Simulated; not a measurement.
# Monolayer NbTeS (1T type, a generated structure): what a tunnelling microscope would see

Aim: relax monolayer NbTeS (1T type, a generated structure), then simulate its STM images at several biases.

Computed with an electronic-structure code (DFT PBE+D3(BJ), scalar-relativistic, plane waves, PAW, unless a step's input says otherwise).

## Step 1: The system as given

Symmetry: P3m1, No. 156, trigonal system. Conventional cell: a = 3.871 Å, b = 3.871 Å, c = 23.283 Å, α = 90.00°, β = 90.00°, γ = 120.00°. Nb (site symmetry 3m) has 3 S at 2.77 Å and 3 Te at 2.77 Å as nearest neighbours. S (site symmetry 3m) has 3 Nb at 2.77 Å as nearest neighbours. Te (site symmetry 3m) is surrounded by 3 Nb at 2.77 Å.

Coordinates:

```xyz
3
Lattice="3.8706 0.0000 0.0000 -1.9353 3.3520 0.0000 0.0000 0.0000 23.2829" Properties=species:S:1:pos:R:3 pbc="T T T"
Nb    0.0000    0.0000   11.6414
S     0.0000    2.2347   13.2829
Te    1.9353    1.1173   10.0000
```

Free-standing sheet.

## Step 2: Relaxing the sheet and its cell in the plane

File input.yaml:

```yaml
crystal:
  lattice:
    - [3.87056544, 0.0, 0.0]
    - [-1.93528272, 3.352008, 0.0]
    - [0.0, 0.0, 23.2828628719]
  atoms:
    - { symbol: Nb, position: [0.0, 0.0, 0.5] }
    - { symbol: S, position: [0.33333333, 0.66666667, 0.5704995535] }
    - { symbol: Te, position: [0.66666667, 0.33333333, 0.4295004465] }
basis:
  ecutwfc: 420.0
  fft_grid_basis: typed
kpoints:
  mp_grid: { grid: [12, 12, 1] }
hamiltonian:
  xc: pbe
  dispersion: d3bj
  pseudopotentials: { kind: paw }
scf:
  occupations: { method: gaussian, width: 0.05 }
output:
  forces: true
  eigenvalues: true
  stress: true
efield:
  axis: 3
  dipole_correction: true
  ramp_width: 0.04
relax:
  adjacent_minimum: "off"
  f_tol: 0.02
  max_steps: 60
  cell: { fix: [c, alpha, beta], stress_tol: 0.05 }
```

Started as:

```console
$ dft run input.yaml --threads 1 --pin off --max-ram 2211MiB --backend cpu --events-out ev --progress --plain --runs-dir out
```

Output (excerpt; [...] marks lines left out):

```text
Warning: RAYON_NUM_THREADS=1 ignored (pool sized by the plan → 1); use --threads N
[...]
Pseudopotentials: kind: paw
Pseudopotential: Nb, paw, valence charge 13, recommended cutoff 420 eV (normal), Nb.paw
Pseudopotential: S, paw, valence charge 6, recommended cutoff 420 eV (normal), S.paw
Pseudopotential: Te, paw, valence charge 16, recommended cutoff 420 eV (normal), Te.paw
Functional definition: PBE
[...]
Crystal: 3 atoms, lattice volume = 302.076 Å³
Basis set: ecut = 420 eV, 5957 PW (Γ), exchange–correlation on 54×54×320 points (8 copies of the dense FFT grid, shifted against one another)
Bands: 22, of which v1, the nominal top of the filled ones, is band 18 counted from 1 (17 counted from 0)
Symmetry: 6 space group operations
Space group: P3m1 (ITA 156), of the structure as read, at distance tolerance 6.7e-5 Å
k-points: 19 of 144 (time reversal used)
[...]
SCF iter   1: F=—  HF=-12436.217519 eV  |F-HF|=—  |Δ(HF+E_count)|=         —  Δρ=2.70e-3  dr2=1.34e-1  ethr=1.77e-3  p=-0.130 e·Å  D=-7.78e-2 V/Å  ΔV_dip=1.81 eV  dr2_dipole=3.10e-2  V_vac-E_F(+/−)=6.24/4.43 eV  ⟨swp⟩=9.4  Hψ=2410  notcnv=0
[...]
relax step   1: F+E_penalty+E_count = -12436.20648829 eV  Δ(F+E_penalty+E_count) = +0.000e0 eV  max|allowed force component| = 3.376e0 eV/Å  Δτ_max = 0.0000 Å  P = -2.516 GPa  Ω = 302.076 Å³  fix = [c, alpha, beta]  reactions: c -1.222 GPa  (7 SCF iters, dr2 threshold 1.00e-7 eV, accepted)
[...]
SCF converged after 7 iterations
Free energy (F): -12437.430377 eV
[...]
E sigma→0 (E₀):  -12437.427571 eV
Entropy (-TS):   -0.005612 eV (-1.871 meV/atom)
Fermi energy:    -0.283708 eV
Dipole field:    D = -0.037439 V/Å  (p = -0.050821 e·Å, saw-weighted, corrected)
Work function:   Φ+ = 5.1614 eV   Φ− = 4.2897 eV
Levels:          The Fermi level and band energies are counted from a zero that moves with the ramp; work functions are not
[...]
--- Forces (eV/Å), atoms counted from 1 ---
  atom   1  Nb     0.00000000    -0.00000000    -0.00151067
  atom   2  S      0.00000000    -0.00000000    -0.01256373
  atom   3  Te    -0.00000000     0.00000000     0.01407410
[...]
--- Stress (GPa, compression-positive) ---
       -0.039171       0.000000      -0.000000
        0.000000      -0.039171      -0.000000
       -0.000000      -0.000000      -0.032345
  P = ⅓ Tr σ = -0.0369 GPa (-0.369 kbar)
--- Band table (eV; the first three rows and the last of 19) ---
[... band rows left out ...]
[...]
--- Relaxed structure (6 steps of the walk, 6 accepted, 1 SCFs on fresh bases) ---
  F+E_penalty+E_count = -12437.43037657 eV   max|allowed force component| = 1.407e-2 eV/Å   (the final SCF, on the basis selected at the relaxed cell)
  cell:  # Å, volume = 245.6278 Å³
    - [3.4902397863743904, 0.0, -1.1167418791575236e-80]
    - [-1.7451198931871952, 3.0226363202993944, 6.764478107942533e-81]
    - [-6.717609721687072e-80, 8.201554416495724e-81, 23.2828628719]
  atoms:
    - { symbol: Nb, position: [3.53030602646245e-18, -1.283184152220362e-33, 0.507929237343167] }
    - { symbol: S, position: [0.33333333333333326, 0.6666666666666665, 0.56866921858481] }
    - { symbol: Te, position: [0.6666666666666666, 0.33333333333333326, 0.423401544072023] }
```

It took 2.9 min on 1 thread of Arm Neoverse N1, shared host; peak memory 0.5 GiB.

The steps of the relaxation:

```
step  E - E(step 1) (eV/cell)  largest force component (eV/Å)
   1                   0.0000                          3.3761
   2                  -0.7237                          0.4427
   3                  -1.1050                          0.6180
   4                  -1.2028                          0.4109
   5                  -1.2241                          0.1453
   6                  -1.2252                          0.0147
   7                  -1.2239                          0.0141
```

Step 1 is the start. Step 7 repeats the geometry before it on a plane-wave basis chosen anew for that cell, so its energy need not be comparable with the rows above.


|  | before | after | change |
| --- | --- | --- | --- |
| a (Å) | 3.871 | 3.490 | -9.8 % |
| b (Å) | 3.871 | 3.490 | -9.8 % |
| γ (°) | 120.00 | 120.00 | +0.0 % |
| thickness between outer atoms (Å) | 3.283 | 3.382 | +3.0 % |

A dipole layer in the vacuum cancels the field that periodic copies would set up if the slab's two faces differ.

From the log: work function 5.16 eV (top face), 4.29 eV (bottom face); dipole along +c -0.051 e·Å per cell.

## Step 3: The cell for the images

Clean surface before relaxation. Its planes from the bottom up:

```
plane  atoms per cell  height over the lowest (Å)
    1              Te                        0.00
    2              Nb                        1.97
    3               S                        3.38
```

## Step 4: Relaxing the atoms

File input.yaml:

```yaml
crystal:
  lattice:
    - [3.4902397864, 0.0, 0.0]
    - [-1.7451198932, 3.0226363203, 0.0]
    - [0.0, 0.0, 23.3822473454]
  atoms:
    - { symbol: Nb, position: [0.0, 0.0, 0.5118433021] }
    - { symbol: S, position: [0.3333333333, 0.6666666667, 0.5723251126] }
    - { symbol: Te, position: [0.6666666667, 0.3333333333, 0.4276748874] }
basis:
  ecutwfc: 420.0
  fft_grid_basis: typed
kpoints:
  mp_grid: { grid: [9, 9, 1] }
hamiltonian:
  xc: pbe
  dispersion: d3bj
  pseudopotentials: { kind: paw }
scf:
  occupations: { method: gaussian, width: 0.05 }
output:
  forces: true
  eigenvalues: true
efield:
  axis: 3
  dipole_correction: true
  ramp_width: 0.04
relax:
  adjacent_minimum: "off"
  f_tol: 0.04
  max_steps: 40
```

Started as:

```console
$ dft run input.yaml --threads 1 --pin off --max-ram 2211MiB --backend cpu --events-out ev --progress --plain --runs-dir out
```

Output (excerpt; [...] marks lines left out):

```text
Warning: RAYON_NUM_THREADS=1 ignored (pool sized by the plan → 1); use --threads N
[...]
[... 5 set-up lines as earlier in the session ...]
[...]
Crystal: 3 atoms, lattice volume = 246.676 Å³
Basis set: ecut = 420 eV, 4801 PW (Γ), exchange–correlation on 48×48×320 points (8 copies of the dense FFT grid, shifted against one another)
Bands: 22, of which v1, the nominal top of the filled ones, is band 18 counted from 1 (17 counted from 0)
[... 1 set-up line as earlier in the session ...]
Space group: P3m1 (ITA 156), of the structure as read, at distance tolerance 6.3e-5 Å
k-points: 12 of 81 (time reversal used)
[...]
Entropy (-TS):   -0.005115 eV (-1.705 meV/atom)
Fermi energy:    -0.395889 eV
Dipole field:    D = -0.039596 V/Å  (p = -0.053978 e·Å, saw-weighted, corrected)
Work function:   Φ+ = 5.2873 eV   Φ− = 4.3614 eV
Levels:          The Fermi level and band energies are counted from a zero that moves with the ramp; work functions are not
[...]
--- Forces (eV/Å), atoms counted from 1 ---
  atom   1  Nb     0.00000000    -0.00000000     0.03817304
  atom   2  S      0.00000000    -0.00000000    -0.01906293
  atom   3  Te    -0.00000000     0.00000000    -0.01910684
[...]
--- Band table (eV; the first three rows and the last of 12) ---
[... band rows left out ...]
[...]
--- Relaxed structure (2 steps of the walk, 2 accepted, 0 SCFs on fresh bases) ---
  F+E_penalty+E_count = -12437.43124283 eV   max|allowed force component| = 3.817e-2 eV/Å
  atoms:
    - { symbol: Nb, position: [-1.8001249985495886e-19, -1.9823033320094094e-34, 0.5116337017133328] }
    - { symbol: S, position: [0.3333333333333333, 0.6666666666666666, 0.5725531576665722] }
    - { symbol: Te, position: [0.6666666666666666, 0.3333333333333333, 0.4276564427200949] }
```

It took 24 s on 1 thread of Arm Neoverse N1, shared host; peak memory 0.42 GiB.

The steps of the relaxation:

```
step  E - E(step 1) (eV/cell)  largest force component (eV/Å)
   1                   0.0000                          0.1000
   2                  -0.0003                          0.0382
```

Step 1 is the start.

Read from this run: work function 5.29 eV (top face), 4.36 eV (bottom face); dipole along +c -0.054 e·Å per cell.

(Part 1 of 2 ends here.)
